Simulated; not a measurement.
# Sr7La: properties of a relaxed candidate, part 3 of 4

Aim: for this structure of Sr7La, compute bands, density of states and charges, tighten the relaxation, compute its phonons and see how the gap depends on the functional.

DFT PBE, scalar-relativistic, plane waves, PAW. Earlier steps stand in the parts before.

## (6) Zone-centre modes

Input file input.yaml:

```yaml
crystal:
  lattice:
    - [0.0, 5.9466855647, 5.9466855647]
    - [5.9466855647, 0.0, 5.9466855647]
    - [5.9466855647, 5.9466855647, 0.0]
  atoms:
    - { symbol: Sr, position: [0.5, 0.5, 0.5] }
    - { symbol: Sr, position: [0.5, 0.0, 0.0] }
    - { symbol: Sr, position: [0.5, 0.0, 0.5] }
    - { symbol: Sr, position: [0.0, 0.5, 0.5] }
    - { symbol: Sr, position: [0.0, 0.5, 0.0] }
    - { symbol: Sr, position: [0.5, 0.5, 0.0] }
    - { symbol: Sr, position: [0.0, 0.0, 0.5] }
    - { symbol: La, position: [0.0, 0.0, 0.0] }
basis:
  ecutwfc: 420
kpoints:
  mp_grid: { grid: [6, 6, 6] }
hamiltonian:
  xc: pbe
scf:
  occupations: { method: fermi_dirac, width: 0.15 }
output:
  eigenvalues: true
phonons:
  method: dfpt
  eigenvectors: true
```

The run is started by

```console
$ dft run input.yaml --threads 4 --pin off --max-ram 8192MiB --backend cpu --events-out ev --progress --plain --runs-dir out
```

The program printed:

```text
Warning: RAYON_NUM_THREADS=4 ignored (pool sized by the plan → 4); use --threads N
band count auto-derived: 54 (N_el = 81.0; filled up to band 41; 49 by the electrons, moments and atoms)
zone centre: on kpoints.mp_grid the ground state, and the responses unless they are solved on pairs of k-points, stand on 68 of the mesh's 216 k-points, reduced under 4 symmetry operations, with k and −k counted as one. Each operation leaves every solved displacement unchanged or reverses it
Engine: dft, x86_64-unknown-linux-gnu
Pseudopotentials: kind: paw
Pseudopotential: Sr, paw, valence charge 10, recommended cutoff 420 eV (normal), Sr.paw
Pseudopotential: La, paw, valence charge 11, recommended cutoff 420 eV (normal), La.paw
Functional definition: PBE
  parameter kappa = 0.804
  parameter beta = 0.06672455060314922
  exchange = pbe_x(kappa = kappa, mu = beta*pi^2/3)
  correlation = pbe_c(beta = beta)
Crystal: 8 atoms, lattice volume = 420.586 Å³
Basis set: ecut = 420 eV, 8099 PW (Γ), exchange–correlation on 120×120×120 points (8 copies of the dense FFT grid, shifted against one another)
Bands: 54, of which v1, the nominal top of the filled ones, is band 41 counted from 1 (40 counted from 0)
Symmetry: 48 space group operations
k-points: 68 of 216 (irreducible under 4 space group operations)
Non-local potential: Sr, projectors of the file, l = 0: 3, l = 1: 2, l = 2: 2
Non-local potential: La, projectors of the file, l = 0: 3, l = 1: 2, l = 2: 2, l = 3: 3
PAW form: soft (Blöchl's): semilocal exchange-correlation on the pseudo side does not see the compensation charge
PAW one-centre angular grid: Sr, 110 points (default); XC on 64 Gauss nodes
PAW one-centre angular grid: La, 590 points (default); XC on 64 Gauss nodes
Initial density: superposition of atomic densities (neutral atoms: chi_scale 0, normalization atom), corrected by the library's trained network
Initial wavefunctions: pseudopotential atomic-orbital guess
Functional: x = pbe(κ = 0.804, μ = 0.2195149727645171), c = pbe(β = 0.06672455060314922)
SCF iter   1: F=—  HF=-31059.462468 eV  |F-HF|=—  |Δ(HF+E_count)|=         —  Δρ=2.46e-3  dr2=9.27e-2  ethr=1.77e-3  ⟨swp⟩=13.3  Hψ=48162  notcnv=0
automatic band count: the SCF goes on with 67 bands, as 54 were too few: the levels above may hold too much charge
preconditioner: auto → Kerker (q_TF=auto, 2.073 Å⁻¹)  [metal: Δε(μ)=0.020 eV  Ē_g=2.408 eV  σ=0.150 eV  W_gap=0.03  n_scr=58 (ndim 8)  ℏωp=7.5 eV  f_vac=0.000  D(μ)=13.05/eV (n_scr^D=112)]
SCF iter   2: F=—  HF=-31059.460266 eV  |F-HF|=—  |Δ(HF+E_count)|=   2.20e-3  Δρ=1.37e-3  dr2=1.84e-2  ethr=1.14e-4  ⟨swp⟩=1.4  Hψ=5707  notcnv=0
SCF iter   3: F=—  HF=-31059.460040 eV  |F-HF|=—  |Δ(HF+E_count)|=   2.26e-4  Δρ=3.51e-4  dr2=9.64e-4  ethr=2.27e-5  ⟨swp⟩=1.0  Hψ=4558  notcnv=0
SCF iter   4: F=—  HF=-31059.460033 eV  |F-HF|=—  |Δ(HF+E_count)|=   6.78e-6  Δρ=5.57e-5  dr2=3.17e-5  ethr=1.19e-6  ⟨swp⟩=2.3  Hψ=6559  notcnv=0
SCF iter   5: F=—  HF=-31059.460011 eV  |F-HF|=—  |Δ(HF+E_count)|=   2.23e-5  Δρ=2.16e-5  dr2=5.27e-6  ethr=3.92e-8  ⟨swp⟩=2.3  Hψ=7477  notcnv=0
SCF iter   6: F=—  HF=-31059.460451 eV  |F-HF|=—  |Δ(HF+E_count)|=   4.40e-4  Δρ=2.92e-6  dr2=6.77e-8  ethr=6.51e-9  ⟨swp⟩=1.7  Hψ=5710  notcnv=0
SCF iter   7: F=—  HF=-31059.460451 eV  |F-HF|=—  |Δ(HF+E_count)|=   9.88e-9  Δρ=7.77e-7  dr2=2.94e-9  ethr=8.36e-11  ⟨swp⟩=2.6  Hψ=8473  notcnv=0
SCF iter   8: F=—  HF=-31059.460451 eV  |F-HF|=—  |Δ(HF+E_count)|=   1.28e-9  Δρ=2.24e-7  dr2=5.72e-10  ethr=3.63e-12  ⟨swp⟩=2.3  Hψ=8127  notcnv=0
SCF iter   9: F=—  HF=-31059.460451 eV  |F-HF|=—  |Δ(HF+E_count)|=  1.82e-11  Δρ=5.77e-8  dr2=2.80e-11  ethr=1.00e-12  ⟨swp⟩=1.1  Hψ=4618  notcnv=0
SCF iter  10: F=-31059.460451 eV  HF=-31059.460451 eV  |F-HF|=7.28e-12  |Δ(HF+E_count)|=  1.09e-11  Δρ=1.04e-8  dr2=7.72e-13  ethr=1.00e-12  ⟨swp⟩=9.1  Hψ=23463  notcnv=0
SCF 1 converged in 10 iterations: F = -31059.460451 eV  dr2 = 7.72e-13
DFPT response loops at Γ: preconditioner auto → Kerker (q_TF=auto, 2.073 Å⁻¹) (partly filled bands, converged f_vac=0.000); β = 1.00, the filter's whole step (`scf.mixing.beta` (0.50) is not read by the response loops under this deck's `scf.mixing.preconditioner`; to damp them name `kerker` or `kerker_dos`, under which they read `scf.mixing.beta`, and type it under 1.00, their step now; both keys bind the ground state too); Broyden in place of MSR1
SCF converged after 10 iterations
Free energy (F): -31059.460451 eV
Harris-Foulkes:  -31059.460451 eV  (|F-HF|=7.28e-12)
Internal energy: -31058.493229 eV  (E = F + TS)
E sigma→0 (E₀):  -31058.976840 eV
Entropy (-TS):   -0.967221 eV (-120.903 meV/atom)
Fermi energy:    5.559308 eV
--- Per-component energies (eV) ---
  E_band       = -1019.080358
  E_kinetic    = 1882.138334
  E_local      = -5762.919088  (includes V_loc(G=0)·N_el)
  E_nonlocal   = 1515.010474
  E_hartree    = 1477.820841
  E_xc         = -1336.702220
  E_vxc        = -1260.639664  (∫ρ·V_xc dr)
  E_paw        = -24279.226381  (= ΣΔE_a)
  E_vpaw       = -348.312071  (= ΣTr[D̂ρ^β])
  E_aug_tail   = -0.000009  (compensation charges beyond the density's cutoff)
  E_ewald      = -4554.615182
  E_smearing   = -0.967221  (= −TS)
  E_closure    = -0.000000  (closes the sum)
  Σ components = -31059.460451   (vs F -31059.460451, Δ=0.00e0)
--- Band table (eV; the first three rows and the last of 68) ---
  k-point 0: bands = ["-30.9341", "-30.7915", "-30.7802", "-30.7802", "-30.7802", "-30.7745", "-30.7745", "-28.0813", "-12.9848", "-12.9848", "-12.9848", "-12.9228", "-12.8538", "-12.8538", "-12.8538", "-12.8057", "-12.8057", "-12.8057", "-12.7641", "-12.7641", "-12.7641", "-12.7226", "-12.7226", "-12.7053", "-12.7053", "-12.7053", "-12.6990", "-12.6990", "-12.6990", "-11.6906", "-11.6906", "-11.6906", "1.9760", "4.3694", "4.3694", "4.3694", "4.6015", "4.7494", "4.7494", "5.0038", "5.7189", "5.7388", "5.7388", "5.7388", "5.8641", "5.8641", "5.8641", "6.4929", "6.4929", "6.4929", "6.5175", "6.5175", "6.5175", "6.5662", "6.9829", "6.9829", "6.9829", "7.3191", "7.3191", "7.5575", "7.5575", "7.5575", "7.9241", "7.9241", "7.9241", "7.9730", "7.9730"]
  k-point 1: bands = ["-30.9341", "-30.7908", "-30.7810", "-30.7798", "-30.7798", "-30.7749", "-30.7749", "-28.0813", "-12.9806", "-12.9806", "-12.9745", "-12.9141", "-12.8543", "-12.8456", "-12.8456", "-12.8101", "-12.8041", "-12.8041", "-12.7674", "-12.7674", "-12.7614", "-12.7278", "-12.7278", "-12.7176", "-12.7073", "-12.7073", "-12.7026", "-12.7026", "-12.7018", "-11.6945", "-11.6915", "-11.6915", "2.0948", "4.1497", "4.4466", "4.4466", "4.6203", "4.7796", "4.7796", "5.0093", "5.7205", "5.7360", "5.7360", "5.7707", "5.8878", "5.8878", "6.0580", "6.4686", "6.4686", "6.4872", "6.5114", "6.5114", "6.5158", "6.5554", "6.8679", "6.8679", "6.9136", "7.3434", "7.3434", "7.4405", "7.6317", "7.6317", "7.7957", "7.8733", "7.8733", "8.0227", "8.0328"]
  k-point 2: bands = ["-30.9340", "-30.7887", "-30.7831", "-30.7788", "-30.7788", "-30.7760", "-30.7760", "-28.0813", "-12.9715", "-12.9715", "-12.9490", "-12.8938", "-12.8630", "-12.8243", "-12.8243", "-12.8127", "-12.8004", "-12.8004", "-12.7754", "-12.7754", "-12.7549", "-12.7487", "-12.7456", "-12.7456", "-12.7132", "-12.7132", "-12.7084", "-12.7050", "-12.7050", "-11.7023", "-11.6934", "-11.6934", "2.4373", "3.5839", "4.6175", "4.6175", "4.7624", "4.8726", "4.8726", "5.0080", "5.6636", "5.6636", "5.8185", "5.8642", "5.9523", "5.9523", "6.3700", "6.4198", "6.4198", "6.4456", "6.5011", "6.5011", "6.5125", "6.5273", "6.6978", "6.6978", "6.7603", "7.2127", "7.2284", "7.2284", "7.4000", "7.8105", "7.8105", "7.9411", "7.9411", "8.1657", "8.1657"]
  k-point 67: bands = ["-30.9339", "-30.7860", "-30.7803", "-30.7803", "-30.7803", "-30.7802", "-30.7745", "-28.0813", "-12.9518", "-12.9518", "-12.9297", "-12.8575", "-12.8463", "-12.8369", "-12.8369", "-12.7904", "-12.7882", "-12.7804", "-12.7728", "-12.7728", "-12.7680", "-12.7680", "-12.7663", "-12.7589", "-12.7589", "-12.7228", "-12.7198", "-12.7198", "-12.6994", "-11.7063", "-11.6981", "-11.6981", "3.2648", "3.2799", "4.2027", "4.3797", "4.3797", "4.3866", "5.3856", "5.7013", "5.8356", "5.8356", "6.1819", "6.2411", "6.2634", "6.2634", "6.3297", "6.3908", "6.3908", "6.4440", "6.4900", "6.4900", "6.4903", "6.5805", "6.5805", "6.6397", "6.6939", "6.8184", "6.9989", "7.0708", "7.0708", "7.5159", "7.7848", "7.9250", "8.0118", "8.1317", "8.3818"]
--- Phonons (Γ-DFPT): 4 representative perturbations + reference, on 68 of 216 k-points (Σ response iterations 15) ---
  k mesh reduced under 4 symmetry operations, with k and −k counted as one. Each operation leaves every solved displacement unchanged or reverses it
  ASR residual: 5.500e-4 → 0.000e0 eV/Å²; symmetrization residual: 6.804e-6 eV/Å²
  ASR residual per site (eV/Å²): 3.25e-4 2.97e-4 2.97e-4 2.97e-4 2.97e-4 2.97e-4 2.97e-4 5.50e-4
  Γ frequencies (cm⁻¹): 0.00 0.00 0.00 41.31 41.31 41.31 47.31 47.31 47.31 48.12 48.12 74.17 74.17 74.17 79.72 79.72 79.72 91.91 91.91 91.91 101.57 106.95 106.95 106.95
  non-analytic LO–TO correction: not included (Born effective charges unavailable; polar crystals: no LO–TO splitting at Γ)
```

It took 3.9 min on 4 threads of Intel Xeon Platinum 8488C (Sapphire Rapids), shared host; peak memory 5.3 GiB.

Optical levels at the zone centre, without the three acoustic modes (i: imaginary):

```tsv
cm⁻¹	meV	modes
41	5.1	3
47	5.9	3
48	6.0	2
74	9.2	3
80	9.9	3
92	11.4	3
102	12.6	1
107	13.3	3
```

Displacements in the lowest optical mode (41 cm⁻¹), eigenvector over the root of the mass, scaled so that the longest move is 1. It is one member of a degenerate level, so its direction within the level is arbitrary.

```tsv
atom	x	y	z
Sr1	-0.99	-0.05	0.05
Sr2	-0.09	-0.03	0.03
Sr3	-0.08	0.00	-0.39
Sr4	-0.09	0.01	-0.02
Sr5	-0.12	0.00	0.40
Sr6	-0.13	-0.40	0.00
Sr7	-0.08	0.39	0.00
La8	1.00	0.05	-0.05
```

Displacements in the highest mode (107 cm⁻¹), eigenvector over the root of the mass, scaled so that the longest move is 1. It is one member of a degenerate level, so its direction within the level is arbitrary.

```tsv
atom	x	y	z
Sr1	0.00	0.14	0.99
Sr2	0.00	0.33	-0.57
Sr3	-0.42	0.09	-0.62
Sr4	0.00	-0.50	-0.68
Sr5	0.42	0.09	-0.62
Sr6	-0.06	-0.09	0.66
Sr7	0.06	-0.09	0.66
La8	0.00	0.02	0.11
```

(Part 3 of 4 ends here.)
